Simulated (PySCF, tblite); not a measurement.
**C₅H₈BrFO: geometry, infrared bands and NMR shifts**

Wanted: the infrared bands and NMR shifts of C₅H₈BrFO (`C[C@@H]1OC[C@H](F)[C@@H]1Br`), by calculation.

Programs: tblite 0.8.0 and PySCF 2.14.0, with density-fitted response routines of our own. Each step states its level of theory. These are calculated values for one molecule in the gas phase, unless marked as measured. Atoms count from 0, in the outputs and in this text.

## (1) Starting geometry

16 atoms, charge 0, multiplicity 1; geometry from: force field or distance geometry start.

Bonds of the start (Å): C0–C1 1.53, C1–O2 1.38, O2–C3 1.39, C3–C4 1.53, C4–F5 1.37, C4–C6 1.54, C6–Br7 1.91, C6–C1 1.51, C0–H8 1.10, C0–H9 1.10, C0–H10 1.11, C1–H11 1.11, C3–H12 1.11, C3–H13 1.10, C4–H14 1.10, C6–H15 1.10.

## (2) Relaxing the molecule with GFN2-xTB

The job: settings as JSON, then the geometry in Å.

```
{"job": {"kind": "relax", "xc": "GFN2-xTB", "basis": "xTB"}, "charge": 0, "multiplicity": 1}
C      1.776200    -0.164500    -0.069900
C      0.512800     0.287100    -0.799500
O      0.074700     1.460200    -0.226300
C     -1.082500     1.194800     0.500200
C     -1.089000    -0.313700     0.766500
F     -0.185600    -0.687100     1.727600
C     -0.562600    -0.756800    -0.606300
Br     0.090800    -2.550600    -0.529600
H      1.629300    -1.221300     0.208800
H      2.660800    -0.086300    -0.714500
H      1.907600     0.506400     0.798400
H      0.709000     0.378600    -1.883400
H     -1.945900     1.475900    -0.137500
H     -1.092600     1.778400     1.432500
H     -2.097200    -0.715600     0.912200
H     -1.313400    -0.576600    -1.390500
```

Command:

```console
$ OMP_NUM_THREADS=1 python probes_run.py task.json out
```

The driver reads the jobs from task.json and runs them one after another.

What it wrote:

```text
step      E/eV     max force
  0    -752.19524    2.325
  1    -752.38199    1.268
  2    -752.52950    0.897
  3    -752.63164    0.923
  4    -752.70853    0.641
  5    -752.74130    0.349
  6    -752.75910    0.292
  7    -752.77422    0.417
  8    -752.78570    0.320
  9    -752.79334    0.213
 10    -752.79886    0.202
 11    -752.80422    0.215
 12    -752.80985    0.212
 13    -752.81457    0.160
 14    -752.81802    0.162
 15    -752.82099    0.142
 16    -752.82385    0.135
 17    -752.82628    0.125
 18    -752.82818    0.106
 19    -752.82987    0.100
 20    -752.83196    0.134
 21    -752.83501    0.154
 22    -752.83951    0.175
 23    -752.84548    0.211
 24    -752.85197    0.193
 25    -752.85794    0.202
 26    -752.86326    0.170
 27    -752.86810    0.164
 28    -752.87316    0.213
 29    -752.87899    0.203
 30    -752.88526    0.225
 31    -752.88725    0.435
 32    -752.89497    0.198
 33    -752.89843    0.146
 34    -752.90305    0.106
 35    -752.90437    0.088
 36    -752.90580    0.062
 37    -752.90645    0.072
 38    -752.90730    0.079
 39    -752.90780    0.057
 40    -752.90808    0.045
 41    -752.90827    0.042
 42    -752.90850    0.048
 43    -752.90881    0.055
 44    -752.90915    0.052
 45    -752.90958    0.057
 46    -752.91030    0.076
 47    -752.91179    0.154
 48    -752.91451    0.261
 49    -752.91789    0.303
 50    -752.92390    0.236
 51    -752.92841    0.194
 52    -752.93271    0.177
 53    -752.93726    0.224
 54    -752.92396    0.677
 55    -752.94349    0.149
 56    -752.94566    0.115
 57    -752.94966    0.209
 58    -752.95167    0.143
 59    -752.95447    0.118
 60    -752.95806    0.096
 61    -752.96007    0.126
 62    -752.96169    0.127
 63    -752.96529    0.133
 64    -752.96817    0.147
 65    -752.97064    0.205
 66    -752.97378    0.147
 67    -752.97774    0.135
 68    -752.98223    0.117
 69    -752.98502    0.124
 70    -752.98820    0.131
 71    -752.99031    0.139
 72    -752.99233    0.123
 73    -752.99425    0.098
 74    -752.99705    0.080
 75    -752.99841    0.098
 76    -752.99958    0.089
 77    -753.00022    0.063
 78    -753.00079    0.068
 79    -753.00124    0.047
 80    -753.00161    0.043
 81    -753.00187    0.034
 82    -753.00208    0.029
 83    -753.00222    0.021
 84    -753.00230    0.019
 85    -753.00234    0.013
 86    -753.00236    0.011
 87    -753.00237    0.007
```

Along the way: (not every step is listed)

```
step  energy from step 0 (eV)  largest force (eV/Å)
   0                   0.0000                2.3251
   1                  -0.1867                1.2682
   2                  -0.3343                0.8974
   3                  -0.4364                0.9232
   4                  -0.5133                0.6412
   5                  -0.5461                0.3486
   6                  -0.5639                0.2916
   7                  -0.5790                0.4170
   8                  -0.5905                0.3203
  15                  -0.6258                0.1424
  22                  -0.6443                0.1754
  29                  -0.6838                0.2032
  36                  -0.7106                0.0617
  43                  -0.7136                0.0551
  50                  -0.7287                0.2357
  57                  -0.7544                0.2089
  64                  -0.7729                0.1473
  71                  -0.7951                0.1391
  78                  -0.8056                0.0684
  82                  -0.8068                0.0289
  83                  -0.8070                0.0209
  84                  -0.8071                0.0191
  85                  -0.8071                0.0130
  86                  -0.8071                0.0107
  87                  -0.8071                0.0073
```

Distances of close pairs at the start and the end, largest changes first:

```
  bond  before (Å)  after (Å)  change (Å)
 C1–O2       1.377      1.418      +0.040
 C1–C6       1.511      1.538      +0.027
 O2–C3       1.392      1.414      +0.023
C6–Br7       1.911      1.932      +0.021
C3–H12       1.110      1.091      -0.018
C0–H10       1.105      1.087      -0.018
 C0–H8       1.103      1.087      -0.016
C1–H11       1.105      1.095      -0.011
```

The final coordinates are the input of the step that follows.

## (3) Harmonic vibrations with GFN2-xTB

The job: settings as JSON, then the geometry in Å.

```
{"job": {"kind": "ir", "xc": "GFN2-xTB", "basis": "xTB"}, "charge": 0, "multiplicity": 1}
C      1.789564    -0.058198    -0.066381
C      0.527124     0.118779    -0.904990
O     -0.117720     1.359824    -0.673443
C     -0.917008     1.244005     0.487814
C     -1.253409    -0.247204     0.660906
F     -0.714617    -0.715662     1.833799
C     -0.587938    -0.884122    -0.564292
Br    -0.003218    -2.701453    -0.267295
H      2.336277    -0.938841    -0.393032
H      2.422243     0.816335    -0.195335
H      1.549403    -0.166520     0.988461
H      0.779516     0.100644    -1.969926
H     -1.804168     1.861581     0.338806
H     -0.376011     1.596325     1.374886
H     -2.325688    -0.455729     0.719677
H     -1.311946    -0.920820    -1.381065
```

What it wrote:

```text
mode    cm-1     km/mol
  1      75.8      1.82
  2     146.4      5.39
  3     159.9      4.30
  4     188.0      2.71
  5     217.0      2.07
  6     293.7     11.85
  7     382.5      9.49
  8     413.1      0.26
  9     437.4     14.68
 10     668.8      8.16
 11     710.7      7.36
 12     748.0      4.26
 13     875.5      9.71
 14     884.3      7.58
 15     908.2     25.87
 16    1011.8     12.61
 17    1020.4     17.28
 18    1043.0     10.72
 19    1055.8     14.09
 20    1102.6     35.90
 21    1116.0     66.81
 22    1122.7      6.45
 23    1183.6      9.31
 24    1201.6      4.48
 25    1217.7     13.21
 26    1249.5      4.07
 27    1252.4      2.23
 28    1284.9      9.47
 29    1316.6      4.86
 30    1318.9      8.65
 31    1406.9     20.43
 32    1463.5      5.88
 33    1482.0      5.98
 34    1488.7      8.04
 35    2914.7     16.36
 36    2949.3     18.22
 37    2958.1      9.35
 38    2967.0     24.12
 39    2987.7     22.56
 40    3048.4     28.09
 41    3050.4     15.80
 42    3051.7      4.01
```

The strongest bands and the atoms that carry them (share of the mass-weighted mode):

```csv
cm⁻¹,km/mol,atoms
908,25.9,"O2 18 %, C1 15 %, C6 11 %"
1103,35.9,"C4 19 %, C1 16 %"
1116,66.8,"C1 30 %, O2 24 %, H8 12 %, C3 12 %"
1407,20.4,"H8 28 %, H9 26 %, H10 25 %, C0 19 %"
2949,18.2,H11 85 %
2967,24.1,"H15 69 %, H14 19 %"
2988,22.6,H12 90 %
3048,28.1,"H8 76 %, H9 15 %"
```

## (4) NMR shieldings: PBE0/pcSseg-1

The job, as its differences from that of step 3:

```diff
@@ -1,2 +1,2 @@
-{"job": {"kind": "ir", "xc": "GFN2-xTB", "basis": "xTB"}, "charge": 0, "multiplicity": 1}
+{"job": {"kind": "nmr", "xc": "PBE0", "basis": "pcSseg-1"}, "charge": 0, "multiplicity": 1}
 C      1.789564    -0.058198    -0.066381
```

Level: GIAO PBE0/pcSseg-1 NMR shielding, non-relativistic, gas phase.

What it wrote:

```text
coarse grid: 63488 points
cycle   1  E = -2943.4398971913  dE = -1.096e-01  |g| = 9.771e-01  |ddm| = 3.633e+00
cycle   2  E = -2943.3400141572  dE =  9.988e-02  |g| = 1.111e+00  |ddm| = 1.424e+00
cycle   3  E = -2943.5285050142  dE = -1.885e-01  |g| = 2.503e-01  |ddm| = 1.067e+00
cycle   4  E = -2943.5382473520  dE = -9.742e-03  |g| = 5.574e-02  |ddm| = 1.869e-01
cycle   5  E = -2943.5387119836  dE = -4.646e-04  |g| = 1.456e-02  |ddm| = 5.423e-02
cycle   6  E = -2943.5387558121  dE = -4.383e-05  |g| = 3.862e-03  |ddm| = 1.601e-02
cycle   7  E = -2943.5387585398  dE = -2.728e-06  |g| = 9.530e-04  |ddm| = 3.823e-03
final grid: 134904 points
cycle   8  E = -2943.5387469135  dE = -1.854e-08  |g| = 1.151e-03  |ddm| = 2.686e-03
cycle   9  E = -2943.5387467137  dE =  1.998e-07  |g| = 1.487e-03  |ddm| = 2.096e-03
cycle  10  E = -2943.5387472034  dE = -4.898e-07  |g| = 1.239e-04  |ddm| = 1.257e-03
cycle  11  E = -2943.5387472072  dE = -3.762e-09  |g| = 1.684e-05  |ddm| = 1.373e-04
cycle  12  E = -2943.5387472072  dE = -4.138e-11  |g| = 7.339e-06  |ddm| = 1.676e-05
converged SCF energy = -2943.5387472072

GIAO shielding tensors (ppm)
atom      isotropic    diamagn.    paramagn.     s11        s22        s33       span
  0 C      168.671     247.508     -78.837    151.384    170.611    184.019     32.635
  1 C      104.894     245.372    -140.478     71.229     92.358    151.095     79.865
  2 O      269.847     396.395    -126.548    190.141    258.436    360.965    170.824
  3 C      110.792     244.156    -133.363     75.752    107.229    149.395     73.643
  4 C       92.058     243.642    -151.584     62.894     88.249    125.031     62.137
  5 F      364.811     472.987    -108.176    319.954    365.993    408.487     88.533
  6 C      123.421     247.914    -124.493     88.482    129.400    152.381     63.899
  7 Br    2358.549    3121.367    -762.818   1936.561   2164.233   2974.855   1038.295
  8 H       30.194      29.054       1.140     23.826     31.141     35.616     11.789
  9 H       30.575      28.798       1.777     25.955     27.575     38.196     12.241
 10 H       30.064      29.558       0.506     25.873     30.634     33.684      7.811
 11 H       27.268      30.149      -2.881     23.906     26.107     31.792      7.886
 12 H       27.234      28.191      -0.956     22.728     25.862     33.112     10.384
 13 H       27.422      28.568      -1.147     23.769     25.833     32.663      8.893
 14 H       26.731      29.057      -2.326     22.951     24.980     32.261      9.309
 15 H       27.739      30.577      -2.838     21.586     27.348     34.282     12.696
```

Wall time 73 s (1 thread of Arm Neoverse V2, shared host); peak memory 0.83 GiB.

Shifts follow as δ = σ(reference) − σ, with reference shieldings (ppm) from runs at the same level and on the same kind of geometry: ¹H TMS 31.72, ¹³C TMS 186.9, ¹⁹F CFCl3 170.9, ¹⁷O H2O 336.1, ⁷⁹Br HBr 2622. The references are single molecules in the gas phase, so shifts against H2O, NH3, PH3, H3PO4 or CFCl3 are not on the usual liquid scales and can be off by tens of ppm. Atoms listed in one row are averaged.

| atoms | environment | σ (ppm) | δ (ppm) | δ scaled to CDCl3 |
| --- | --- | --- | --- | --- |
| C4 | sp3 CH bonded to F | 92.1 | 94.9 | 90.7 |
| C1 | sp3 CH bonded to O | 104.9 | 82.0 | 78.1 |
| C3 | sp3 CH2 bonded to O | 110.8 | 76.1 | 72.4 |
| C6 | sp3 CH bonded to Br | 123.4 | 63.5 | 45.2 |
| C0 | methyl carbon | 168.7 | 18.3 | 15.9 |
| H14 | hydrogen on an sp3 CH bonded to F | 26.73 | 4.99 | 4.81 |
| H12 | hydrogen on an sp3 CH2 bonded to O | 27.23 | 4.48 | 4.33 |
| H11 | hydrogen on an sp3 CH bonded to O | 27.27 | 4.45 | 4.30 |
| H13 | hydrogen on an sp3 CH2 bonded to O | 27.42 | 4.30 | 4.15 |
| H15 | hydrogen on an sp3 CH bonded to Br | 27.74 | 3.98 | 3.86 |
| H8, H9, H10 | hydrogen on a methyl carbon | 30.28 | 1.44 | 1.46 |
| O2 | ether oxygen | 269.8 | 66.2 | – |
| F5 | fluorine on an sp3 carbon | 364.8 | -193.9 | – |
| Br7 | bromine bonded to C | 2359 | 263 | – |

The scaled column applies a straight-line fit of computed shieldings to shifts measured in CDCl3, with any fitted terms for Cl, Br or S neighbours, and one for carbons that bear F (root-mean-square error 0.16 ppm for H, 1.9 ppm for C).

Charges from the same density, by scheme (e):

| atoms | Mulliken | IAO | Hirshfeld | ESP fit |
| --- | --- | --- | --- | --- |
| C0 | -0.21 | -0.45 | -0.14 | -0.53 |
| C1 | 0.02 | 0.09 | 0.04 | 0.44 |
| O2 | -0.50 | -0.40 | -0.15 | -0.40 |
| C3 | 0.12 | -0.08 | -0.01 | -0.04 |
| C4 | 0.17 | 0.15 | 0.05 | 0.24 |
| F5 | -0.32 | -0.32 | -0.10 | -0.23 |
| C6 | -0.25 | -0.19 | -0.03 | -0.60 |
| Br7 | -0.08 | -0.03 | -0.02 | -0.01 |

Mayer bond orders: C0–C1 1.02, C1–O2 0.90, O2–C3 0.93, C3–C4 1.00, C4–F5 0.90, C4–C6 0.92, C6–Br7 1.05, C6–C1 0.95.

Ring of atoms C1, O2, C3, C4, C6: NICS(0) -6.8, NICS(1) -3.8, NICS(1)zz -5.5 ppm (means of both faces).

## (5) Results

| quantity | value |
| --- | --- |
| strongest single infrared mode (GFN2-xTB) | 1116 cm⁻¹, 67 km/mol |
| zero-point energy (GFN2-xTB) | 77.7 kcal/mol |
| ¹³C shifts against TMS (PBE0/pcSseg-1) | 94.9, 82.0, 76.1, 63.5, 18.3 ppm |
| ¹H shifts against TMS (PBE0/pcSseg-1, means over atoms taken as alike) | 4.99, 4.48, 4.45, 4.30, 3.98, 1.44 ppm |
| ¹⁷O shifts against H2O (PBE0/pcSseg-1) | 66.2 ppm |
| ¹⁹F shifts against CFCl3 (PBE0/pcSseg-1) | -193.9 ppm |
| ⁷⁹Br shifts against HBr (PBE0/pcSseg-1) | 263 ppm |

**Reading.** Relaxing lowered the energy by 0.807 eV in 87 steps; the close pair that moved most is C1–O2, from 1.377 to 1.418 Å. No mode is imaginary among the 42: a minimum at this level. The strongest single mode, at 1116 cm⁻¹, is carried by C1, O2, H8, C3. GFN2-xTB is a fitted tight-binding method: band positions and strengths are rough. Its intensities can rank the bands wrongly. C6 stands next to heavy halogen, whose spin-orbit shielding this run leaves out, so the computed shift lies too far downfield, most of all for carbon beside Br or I. C4 (sp3 CH bonded to F) lies farthest downfield among carbon, at 94.9 ppm; pulled downfield by the heteroatom. The most deshielded hydrogen is H14 (hydrogen on an sp3 CH bonded to F), at 4.99 ppm: its carbon carries F, an electronegative neighbour. At PBE0/pcSseg-1: The widest tensor belongs to Br7: span 1038 ppm, with a paramagnetic part of -763 ppm. Spin-orbit coupling is left out, which matters for shieldings and couplings at and beside the heavy atoms.
